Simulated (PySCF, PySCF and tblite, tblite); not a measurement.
# 2‐ethylphenol (C8H10O): conformers and averaged spectra, part 2 of 3

PySCF and tblite. Atoms count from 0.

## (8) Shieldings, conformer 3: mPW1PW91/pcSseg-1 in dichloromethane

What the job is given:

```
{"job": {"xc": "mPW1PW91", "basis": "pcSseg-1", "solvent": "dichloromethane", "kind": "nmr", "pop": false}, "charge": 0, "multiplicity": 1}
C      2.541985    -0.845128     0.389474
C      1.645291     0.377077     0.254237
C      0.186311     0.087414     0.028607
C     -0.354240    -1.183950    -0.057290
C     -1.711217    -1.377801    -0.267096
C     -2.553489    -0.290913    -0.395165
C     -2.035948     0.990483    -0.312573
C     -0.679304     1.181629    -0.102519
O     -0.139701     2.433580    -0.015759
H      2.240827    -1.456382     1.237399
H      3.570588    -0.528352     0.548265
H      2.509780    -1.452801    -0.512207
H      1.995761     0.997898    -0.575827
H      1.729062     0.993667     1.154276
H      0.287292    -2.045160     0.039889
H     -2.106307    -2.380571    -0.329600
H     -3.611341    -0.432069    -0.558972
H     -2.686955     1.850115    -0.411890
H     -0.838199     3.090514    -0.120712
```

Output:

```text
coarse grid: 15976 points
cycle   1  E = -385.8198087308  dE =  1.499e+00  |g| = 6.354e-01  |ddm| = 4.236e+00
cycle   2  E = -385.7891032754  dE =  3.071e-02  |g| = 7.806e-01  |ddm| = 1.340e+00
cycle   3  E = -385.9032734701  dE = -1.142e-01  |g| = 1.008e-01  |ddm| = 7.696e-01
cycle   4  E = -385.9052798802  dE = -2.006e-03  |g| = 2.995e-02  |ddm| = 1.095e-01
cycle   5  E = -385.9054864498  dE = -2.066e-04  |g| = 6.721e-03  |ddm| = 3.605e-02
cycle   6  E = -385.9054953108  dE = -8.861e-06  |g| = 2.757e-03  |ddm| = 7.996e-03
final grid: 154592 points
cycle   7  E = -385.9718013377  dE = -5.430e-05  |g| = 7.585e-03  |ddm| = 6.279e-02
cycle   8  E = -385.9717920975  dE =  9.240e-06  |g| = 1.018e-02  |ddm| = 1.616e-02
cycle   9  E = -385.9718148769  dE = -2.278e-05  |g| = 1.077e-03  |ddm| = 9.737e-03
cycle  10  E = -385.9718150982  dE = -2.213e-07  |g| = 1.951e-04  |ddm| = 1.025e-03
cycle  11  E = -385.9718151050  dE = -6.835e-09  |g| = 7.489e-05  |ddm| = 2.350e-04
cycle  12  E = -385.9718151063  dE = -1.236e-09  |g| = 1.980e-05  |ddm| = 8.394e-05
cycle  13  E = -385.9718151064  dE = -8.424e-11  |g| = 3.676e-06  |ddm| = 2.018e-05
converged SCF energy = -385.9718151064

GIAO shielding tensors (ppm)
atom      isotropic    diamagn.    paramagn.     s11        s22        s33       span
  0 C      174.511     247.330     -72.819    170.602    170.629    182.303     11.701
  1 C      161.051     244.400     -83.349    156.088    158.763    168.303     12.215
  2 C       51.661     261.779    -210.117    -22.216     10.794    166.406    188.622
  3 C       55.389     250.845    -195.456    -51.507     39.583    178.090    229.597
  4 C       61.144     253.540    -192.396    -45.892     50.878    178.446    224.338
  5 C       53.946     254.981    -201.035    -54.848     41.381    175.306    230.153
  6 C       68.099     257.874    -189.775    -17.346     62.133    159.510    176.856
  7 C       24.153     250.836    -226.683    -66.601     20.445    118.615    185.216
  8 O      214.558     391.157    -176.599    169.306    236.465    237.904     68.598
  9 H       30.352      30.284       0.068     26.056     28.482     36.519     10.463
 10 H       30.168      26.959       3.209     24.833     28.150     37.522     12.689
 11 H       30.353      30.285       0.068     26.055     28.486     36.517     10.463
 12 H       28.984      30.191      -1.208     22.588     30.052     34.310     11.722
 13 H       28.982      30.190      -1.208     22.589     30.049     34.308     11.719
 14 H       24.213      34.035      -9.822     19.545     23.138     29.956     10.411
 15 H       24.460      30.804      -6.344     20.815     25.507     27.058      6.244
 16 H       24.212      29.978      -5.766     20.702     25.294     26.640      5.938
 17 H       24.671      31.425      -6.754     20.655     25.302     28.056      7.401
 18 H       26.456      30.916      -4.460     18.024     24.603     36.741     18.717
```

Run time: 31 s. Hardware: 1 thread of Arm Neoverse V1, shared host; peak memory 1.1 GiB.

This run: HOMO -6.48 eV, LUMO -0.08 eV; dipole 1.33 D.

## (9) Single-point energy, conformer 3: B3LYP/def2-SVP in dichloromethane

The job, as its differences from that of step 8:

```diff
@@ -1,2 +1,2 @@
-{"job": {"xc": "mPW1PW91", "basis": "pcSseg-1", "solvent": "dichloromethane", "kind": "nmr", "pop": false}, "charge": 0, "multiplicity": 1}
+{"job": {"xc": "B3LYP", "basis": "def2-SVP", "solvent": "dichloromethane", "kind": "sp"}, "charge": 0, "multiplicity": 1}
 C      2.541985    -0.845128     0.389474
```

Output:

```text
coarse grid: 15976 points
cycle   1  E = -385.6452680229  dE =  1.357e+00  |g| = 6.758e-01  |ddm| = 5.514e+00
cycle   2  E = -385.5875011446  dE =  5.777e-02  |g| = 8.866e-01  |ddm| = 1.706e+00
cycle   3  E = -385.7438401822  dE = -1.563e-01  |g| = 1.178e-01  |ddm| = 9.632e-01
cycle   4  E = -385.7468197054  dE = -2.980e-03  |g| = 3.131e-02  |ddm| = 1.480e-01
cycle   5  E = -385.7470463816  dE = -2.267e-04  |g| = 8.496e-03  |ddm| = 4.319e-02
cycle   6  E = -385.7470620048  dE = -1.562e-05  |g| = 2.971e-03  |ddm| = 1.189e-02
cycle   7  E = -385.7470641206  dE = -2.116e-06  |g| = 2.967e-04  |ddm| = 3.296e-03
final grid: 154592 points
cycle   8  E = -385.8279473485  dE = -6.141e-05  |g| = 5.903e-03  |ddm| = 7.599e-02
cycle   9  E = -385.8279444993  dE =  2.849e-06  |g| = 6.894e-03  |ddm| = 1.489e-02
cycle  10  E = -385.8279567603  dE = -1.226e-05  |g| = 1.048e-03  |ddm| = 8.330e-03
cycle  11  E = -385.8279569808  dE = -2.205e-07  |g| = 1.656e-04  |ddm| = 1.222e-03
cycle  12  E = -385.8279569859  dE = -5.052e-09  |g| = 6.198e-05  |ddm| = 2.374e-04
cycle  13  E = -385.8279569868  dE = -9.624e-10  |g| = 1.810e-05  |ddm| = 8.526e-05
converged SCF energy = -385.8279569868
```

Wall time 12 s (1 thread of Arm Neoverse V1, shared host); peak memory 0.79 GiB.

This run: HOMO -6.05 eV, LUMO -0.03 eV; dipole 1.45 D.

## (10) Shieldings, conformer 4: mPW1PW91/pcSseg-1 in dichloromethane

What the job is given:

```
{"job": {"xc": "mPW1PW91", "basis": "pcSseg-1", "solvent": "dichloromethane", "kind": "nmr", "pop": false}, "charge": 0, "multiplicity": 1}
C      2.520719    -0.650824    -0.310963
C      1.551771     0.521898    -0.223786
C      0.097617     0.146697    -0.043600
C     -0.341530    -1.166129     0.039102
C     -1.682027    -1.470478     0.203470
C     -2.615688    -0.453980     0.288628
C     -2.204080     0.861726     0.209388
C     -0.858696     1.166247     0.044662
O     -0.528422     2.488505    -0.024990
H      2.491542    -1.246397     0.598220
H      3.534392    -0.276553    -0.439716
H      2.283515    -1.287492    -1.159809
H      1.651269     1.114952    -1.141906
H      1.858946     1.155707     0.617909
H      0.370227    -1.973411    -0.025159
H     -1.992815    -2.502537     0.264223
H     -3.662878    -0.682612     0.416493
H     -2.907136     1.677122     0.272608
H      0.423469     2.586811    -0.137718
```

Output:

```text
coarse grid: 15976 points
cycle   1  E = -385.8193314905  dE =  1.499e+00  |g| = 6.374e-01  |ddm| = 4.236e+00
cycle   2  E = -385.7855081763  dE =  3.382e-02  |g| = 7.918e-01  |ddm| = 1.335e+00
cycle   3  E = -385.9026558227  dE = -1.171e-01  |g| = 1.029e-01  |ddm| = 7.852e-01
cycle   4  E = -385.9047968533  dE = -2.141e-03  |g| = 3.139e-02  |ddm| = 1.227e-01
cycle   5  E = -385.9050242690  dE = -2.274e-04  |g| = 8.248e-03  |ddm| = 3.999e-02
cycle   6  E = -385.9050384727  dE = -1.420e-05  |g| = 3.261e-03  |ddm| = 9.935e-03
cycle   7  E = -385.9050410472  dE = -2.575e-06  |g| = 6.020e-04  |ddm| = 2.957e-03
final grid: 154592 points
cycle   8  E = -385.9709315813  dE = -5.529e-05  |g| = 7.260e-03  |ddm| = 5.793e-02
cycle   9  E = -385.9709245450  dE =  7.036e-06  |g| = 9.566e-03  |ddm| = 1.566e-02
cycle  10  E = -385.9709436703  dE = -1.913e-05  |g| = 1.171e-03  |ddm| = 9.067e-03
cycle  11  E = -385.9709439352  dE = -2.649e-07  |g| = 1.564e-04  |ddm| = 1.119e-03
cycle  12  E = -385.9709439399  dE = -4.708e-09  |g| = 6.254e-05  |ddm| = 2.240e-04
cycle  13  E = -385.9709439408  dE = -8.851e-10  |g| = 2.299e-05  |ddm| = 7.209e-05
converged SCF energy = -385.9709439408

GIAO shielding tensors (ppm)
atom      isotropic    diamagn.    paramagn.     s11        s22        s33       span
  0 C      174.100     246.439     -72.339    169.853    170.785    181.664     11.811
  1 C      163.315     248.768     -85.454    157.397    161.652    170.894     13.497
  2 C       54.916     265.708    -210.792    -19.881     19.427    165.202    185.083
  3 C       55.029     251.932    -196.903    -52.181     39.533    177.734    229.915
  4 C       61.280     253.579    -192.300    -45.512     51.019    178.331    223.843
  5 C       53.255     254.510    -201.255    -55.850     39.440    176.176    232.026
  6 C       67.116     253.796    -186.681    -19.921     54.226    167.043    186.964
  7 C       23.631     251.361    -227.730    -66.921     20.255    117.559    184.480
  8 O      220.681     390.656    -169.974    164.706    227.436    269.902    105.196
  9 H       30.245      30.427      -0.182     25.913     28.337     36.486     10.573
 10 H       30.088      27.189       2.899     24.682     28.069     37.513     12.831
 11 H       30.247      30.373      -0.126     25.914     28.341     36.486     10.572
 12 H       29.095      31.596      -2.501     22.777     30.005     34.503     11.726
 13 H       29.093      31.670      -2.577     22.778     30.000     34.502     11.724
 14 H       24.206      34.559     -10.353     19.381     23.068     30.169     10.787
 15 H       24.452      30.952      -6.501     20.776     25.463     27.116      6.340
 16 H       24.115      29.801      -5.686     20.648     25.175     26.524      5.876
 17 H       24.505      30.199      -5.694     20.559     24.953     28.003      7.444
 18 H       26.285      34.217      -7.932     16.036     27.433     35.388     19.352
```

It took 31 s on 1 thread of Arm Neoverse V1, shared host; peak memory 1.1 GiB.

In short: HOMO -6.50 eV, LUMO -0.10 eV; dipole 2.46 D.

## (11) Single-point energy, conformer 4: B3LYP/def2-SVP in dichloromethane

The job, as its differences from that of step 10:

```diff
@@ -1,2 +1,2 @@
-{"job": {"xc": "mPW1PW91", "basis": "pcSseg-1", "solvent": "dichloromethane", "kind": "nmr", "pop": false}, "charge": 0, "multiplicity": 1}
+{"job": {"xc": "B3LYP", "basis": "def2-SVP", "solvent": "dichloromethane", "kind": "sp"}, "charge": 0, "multiplicity": 1}
 C      2.520719    -0.650824    -0.310963
```

Output:

```text
coarse grid: 15976 points
cycle   1  E = -385.6443078035  dE =  1.356e+00  |g| = 6.786e-01  |ddm| = 5.480e+00
cycle   2  E = -385.5832971405  dE =  6.101e-02  |g| = 8.974e-01  |ddm| = 1.690e+00
cycle   3  E = -385.7427831148  dE = -1.595e-01  |g| = 1.201e-01  |ddm| = 9.920e-01
cycle   4  E = -385.7459313562  dE = -3.148e-03  |g| = 3.289e-02  |ddm| = 1.622e-01
cycle   5  E = -385.7461800277  dE = -2.487e-04  |g| = 1.022e-02  |ddm| = 5.010e-02
cycle   6  E = -385.7462039862  dE = -2.396e-05  |g| = 3.473e-03  |ddm| = 1.511e-02
cycle   7  E = -385.7462069327  dE = -2.947e-06  |g| = 8.244e-04  |ddm| = 4.014e-03
final grid: 154592 points
cycle   8  E = -385.8267890778  dE = -6.247e-05  |g| = 6.135e-03  |ddm| = 8.154e-02
cycle   9  E = -385.8267843779  dE =  4.700e-06  |g| = 7.665e-03  |ddm| = 1.527e-02
cycle  10  E = -385.8267989940  dE = -1.462e-05  |g| = 1.150e-03  |ddm| = 8.587e-03
cycle  11  E = -385.8267992691  dE = -2.752e-07  |g| = 1.590e-04  |ddm| = 1.346e-03
cycle  12  E = -385.8267992738  dE = -4.651e-09  |g| = 7.028e-05  |ddm| = 2.687e-04
cycle  13  E = -385.8267992750  dE = -1.247e-09  |g| = 2.158e-05  |ddm| = 1.009e-04
cycle  14  E = -385.8267992751  dE = -1.123e-10  |g| = 6.797e-06  |ddm| = 2.902e-05
converged SCF energy = -385.8267992751
```

Run time: 13 s. Hardware: 1 thread of Arm Neoverse V1, shared host; peak memory 0.79 GiB.

Key values: HOMO -6.07 eV, LUMO -0.05 eV; dipole 2.37 D.

## (12) Couplings, conformer 1: B3LYP/6-31G*+pcJ-1

What the job is given:

```
{"job": {"xc": "B3LYP", "basis": {"default": "6-31G*", "H": "pcJ-1"}, "nuclei": ["H", "F", "P", "Si", "B"], "kind": "j"}, "charge": 0, "multiplicity": 1}
C      2.456795    -0.265116     0.563426
C      1.566256    -0.554356    -0.646051
C      0.123596    -0.303921    -0.313437
C     -0.704597    -1.323195     0.127367
C     -2.026628    -1.087014     0.465004
C     -2.540370     0.192223     0.362215
C     -1.731523     1.226028    -0.075031
C     -0.405252     0.987370    -0.408453
O      0.410058     1.993817    -0.839512
H      3.499559    -0.458641     0.322485
H      2.170013    -0.893220     1.404395
H      2.356267     0.776094     0.858842
H      1.695773    -1.593639    -0.954313
H      1.863222     0.096061    -1.470108
H     -0.302323    -2.323190     0.203765
H     -2.651977    -1.898768     0.804627
H     -3.569948     0.390808     0.620000
H     -2.129173     2.229908    -0.159104
H     -0.089552     2.818001    -0.873580
```

Output:

```text
coarse grid: 15976 points
cycle   1  E = -386.0658440601  dE =  1.445e+00  |g| = 7.213e-01  |ddm| = 4.112e+00
cycle   2  E = -385.9982944637  dE =  6.755e-02  |g| = 9.422e-01  |ddm| = 1.494e+00
cycle   3  E = -386.1805946040  dE = -1.823e-01  |g| = 1.260e-01  |ddm| = 8.808e-01
cycle   4  E = -386.1839328887  dE = -3.338e-03  |g| = 3.716e-02  |ddm| = 1.452e-01
cycle   5  E = -386.1842391089  dE = -3.062e-04  |g| = 1.226e-02  |ddm| = 4.313e-02
cycle   6  E = -386.1842741518  dE = -3.504e-05  |g| = 4.881e-03  |ddm| = 1.691e-02
cycle   7  E = -386.1842805233  dE = -6.371e-06  |g| = 1.202e-03  |ddm| = 6.050e-03
final grid: 154592 points
cycle   8  E = -386.1100218353  dE = -4.724e-05  |g| = 7.446e-03  |ddm| = 3.607e-02
cycle   9  E = -386.1100136947  dE =  8.141e-06  |g| = 9.258e-03  |ddm| = 1.656e-02
cycle  10  E = -386.1100364213  dE = -2.273e-05  |g| = 1.570e-03  |ddm| = 1.026e-02
cycle  11  E = -386.1100370508  dE = -6.295e-07  |g| = 2.692e-04  |ddm| = 1.742e-03
cycle  12  E = -386.1100370653  dE = -1.455e-08  |g| = 1.502e-04  |ddm| = 3.875e-04
cycle  13  E = -386.1100370707  dE = -5.358e-09  |g| = 3.086e-05  |ddm| = 1.676e-04
cycle  14  E = -386.1100370709  dE = -1.844e-10  |g| = 1.116e-05  |ddm| = 3.829e-05
converged SCF energy = -386.1100370709

Indirect spin-spin couplings (Hz)
  i      j    bonds     total        FC       PSO       DSO        SD
  9 H   10 H    2    -13.021   -12.511     2.136    -2.646         -
  9 H   11 H    2    -13.611   -13.125     2.089    -2.574         -
  9 H   12 H    3      3.860     3.933     0.309    -0.382         -
  9 H   13 H    3      3.898     3.945     0.295    -0.341         -
  9 H   14 H    5     -0.278    -0.109     0.460    -0.629         -
  9 H   16 H    7     -0.468    -0.159     0.646    -0.955         -
  9 H   17 H    6     -0.210     0.102     0.687    -0.999         -
  9 H   18 H    6     -0.453    -0.016     0.998    -1.436         -
 10 H   11 H    2    -13.488   -13.042     1.977    -2.424         -
 10 H   12 H    3      4.231     4.281     0.341    -0.391         -
 10 H   13 H    3     14.617    15.454     1.859    -2.696         -
 10 H   14 H    5      0.378     0.052    -0.687     1.014         -
 10 H   16 H    7     -0.208     0.037     0.435    -0.679         -
 10 H   17 H    6     -0.301    -0.018     0.554    -0.837         -
 10 H   18 H    6     -0.488    -0.020     1.014    -1.482         -
 11 H   12 H    3     14.832    15.683     1.862    -2.713         -
 11 H   13 H    3      4.516     4.481     0.180    -0.145         -
 11 H   14 H    5     -0.224     0.045     0.634    -0.903         -
 11 H   15 H    6     -0.311    -0.025     0.553    -0.839         -
 11 H   16 H    7     -0.222     0.036     0.465    -0.723         -
 11 H   17 H    6     -0.184    -0.027     0.288    -0.446         -
 11 H   18 H    6     -0.282     0.010     0.596    -0.888         -
 12 H   13 H    2    -12.126   -11.845     1.736    -2.016         -
 12 H   16 H    6     -0.610    -0.226     0.736    -1.120         -
 12 H   17 H    5      0.171     0.618     0.917    -1.364         -
 12 H   18 H    5     -0.653     0.009     1.416    -2.078         -
 13 H   14 H    4     -0.786    -0.391     0.927    -1.323         -
 13 H   16 H    6     -0.785    -0.391     0.760    -1.154         -
 13 H   18 H    5     -0.506     0.083     1.289    -1.879         -
 14 H   15 H    3      8.356     8.536     0.114    -0.295         -
 14 H   16 H    4      0.717     1.362     1.187    -1.832         -
 14 H   17 H    5     -0.336     0.318     1.189    -1.843         -
 14 H   18 H    5      0.257     0.855     1.200    -1.799         -
 15 H   16 H    3      8.494     8.726     0.214    -0.445         -
 15 H   17 H    4      0.198     0.852     1.180    -1.834         -
 15 H   18 H    6     -0.365     0.103     0.910    -1.378         -
 16 H   17 H    3      8.860     9.047     0.111    -0.298         -
 17 H   18 H    4      0.627    -0.256    -1.755     2.637         -
```

Run time: 45 s. Hardware: 1 thread of Arm Neoverse V1, shared host; peak memory 1.1 GiB.

In short: HOMO -5.88 eV, LUMO 0.13 eV; dipole 1.26 D.

## (13) Couplings, conformer 2: B3LYP/6-31G*+pcJ-1

What the job is given:

```
{"job": {"xc": "B3LYP", "basis": {"default": "6-31G*", "H": "pcJ-1"}, "nuclei": ["H", "F", "P", "Si", "B"], "kind": "j"}, "charge": 0, "multiplicity": 1}
C     -2.346616    -0.570583     0.558418
C     -1.465996    -0.534099    -0.694308
C     -0.043039    -0.173907    -0.351232
C      0.911953    -1.169909    -0.200827
C      2.218617    -0.873883     0.140514
C      2.591574     0.444566     0.338627
C      1.659157     1.452626     0.198239
C      0.343618     1.152613    -0.139362
O     -0.522817     2.198833    -0.250160
H     -2.339529     0.387343     1.075177
H     -1.976608    -1.325055     1.248849
H     -3.373968    -0.815036     0.296438
H     -1.882926     0.171380    -1.421696
H     -1.477614    -1.519064    -1.164633
H      0.619917    -2.198822    -0.357480
H      2.941610    -1.667981     0.250116
H      3.609064     0.689566     0.603737
H      1.922626     2.487691     0.349212
H     -1.398826     1.872972    -0.487092
```

Output:

```text
coarse grid: 15976 points
cycle   1  E = -386.0669903529  dE =  1.443e+00  |g| = 7.177e-01  |ddm| = 4.115e+00
cycle   2  E = -386.0032404228  dE =  6.375e-02  |g| = 9.336e-01  |ddm| = 1.524e+00
cycle   3  E = -386.1795125809  dE = -1.763e-01  |g| = 1.313e-01  |ddm| = 9.058e-01
cycle   4  E = -386.1831331237  dE = -3.621e-03  |g| = 3.830e-02  |ddm| = 1.631e-01
cycle   5  E = -386.1834506078  dE = -3.175e-04  |g| = 1.444e-02  |ddm| = 5.208e-02
cycle   6  E = -386.1835014711  dE = -5.086e-05  |g| = 5.067e-03  |ddm| = 1.938e-02
cycle   7  E = -386.1835081606  dE = -6.689e-06  |g| = 1.202e-03  |ddm| = 5.596e-03
final grid: 154592 points
cycle   8  E = -386.1092093166  dE = -4.963e-05  |g| = 7.492e-03  |ddm| = 3.336e-02
cycle   9  E = -386.1092022477  dE =  7.069e-06  |g| = 9.196e-03  |ddm| = 1.532e-02
cycle  10  E = -386.1092240831  dE = -2.184e-05  |g| = 1.403e-03  |ddm| = 9.139e-03
cycle  11  E = -386.1092245011  dE = -4.181e-07  |g| = 2.379e-04  |ddm| = 1.482e-03
cycle  12  E = -386.1092245104  dE = -9.273e-09  |g| = 1.308e-04  |ddm| = 3.527e-04
cycle  13  E = -386.1092245150  dE = -4.623e-09  |g| = 3.458e-05  |ddm| = 1.606e-04
cycle  14  E = -386.1092245153  dE = -2.884e-10  |g| = 1.045e-05  |ddm| = 4.078e-05
converged SCF energy = -386.1092245153

Indirect spin-spin couplings (Hz)
  i      j    bonds     total        FC       PSO       DSO        SD
  9 H   10 H    2    -14.440   -14.024     1.939    -2.356         -
  9 H   11 H    2    -13.295   -12.823     2.086    -2.558         -
  9 H   12 H    3      3.789     3.847     0.365    -0.422         -
  9 H   13 H    3     15.771    16.622     1.848    -2.699         -
  9 H   14 H    5     -0.244     0.031     0.639    -0.913         -
  9 H   15 H    6     -0.309    -0.020     0.555    -0.844         -
  9 H   16 H    7     -0.228     0.033     0.467    -0.728         -
  9 H   17 H    6     -0.187    -0.029     0.286    -0.444         -
  9 H   18 H    6      0.819    -0.211    -2.264     3.294         -
 10 H   11 H    2    -13.675   -13.153     2.123    -2.645         -
 10 H   12 H    3     15.115    15.953     1.851    -2.690         -
 10 H   13 H    3      5.315     5.325     0.254    -0.264         -
 10 H   14 H    5      0.344     0.055    -0.609     0.898         -
 10 H   16 H    7     -0.212     0.033     0.433    -0.678         -
 10 H   17 H    6     -0.293    -0.014     0.548    -0.827         -
 11 H   12 H    3      4.144     4.167     0.248    -0.270         -
 11 H   13 H    3      3.341     3.437     0.337    -0.433         -
 11 H   14 H    5     -0.263    -0.090     0.469    -0.643         -
 11 H   16 H    7     -0.451    -0.142     0.643    -0.952         -
 11 H   17 H    6     -0.219     0.093     0.685    -0.997         -
 12 H   13 H    2    -14.434   -14.234     1.631    -1.831         -
 12 H   14 H    4     -0.790    -0.425     0.850    -1.215         -
 12 H   16 H    6     -0.826    -0.435     0.746    -1.138         -
 12 H   18 H    5      0.664    -0.799    -3.171     4.634         -
 13 H   14 H    4      0.169    -0.512    -1.398     2.079         -
 13 H   16 H    6     -0.537    -0.153     0.733    -1.117         -
 13 H   18 H    5     -0.463    -0.284     0.518    -0.696         -
 14 H   15 H    3      8.476     8.662     0.099    -0.285         -
 14 H   16 H    4      0.753     1.398     1.186    -1.831         -
 14 H   17 H    5     -0.280     0.375     1.197    -1.851         -
 14 H   18 H    5     -0.398    -0.056     0.756    -1.097         -
 15 H   16 H    3      8.343     8.567     0.223    -0.446         -
 15 H   17 H    4      0.376     1.033     1.194    -1.851         -
 15 H   18 H    6     -0.353     0.143     0.912    -1.408         -
 16 H   17 H    3      9.216     9.421     0.173    -0.378         -
 17 H   18 H    4     -0.731     0.167     1.765    -2.664         -
```

Run time: 45 s. Hardware: 1 thread of Arm Neoverse V1, shared host; peak memory 1.1 GiB.

Key values: HOMO -5.88 eV, LUMO 0.11 eV; dipole 1.59 D.

[end of part 2 of 3]
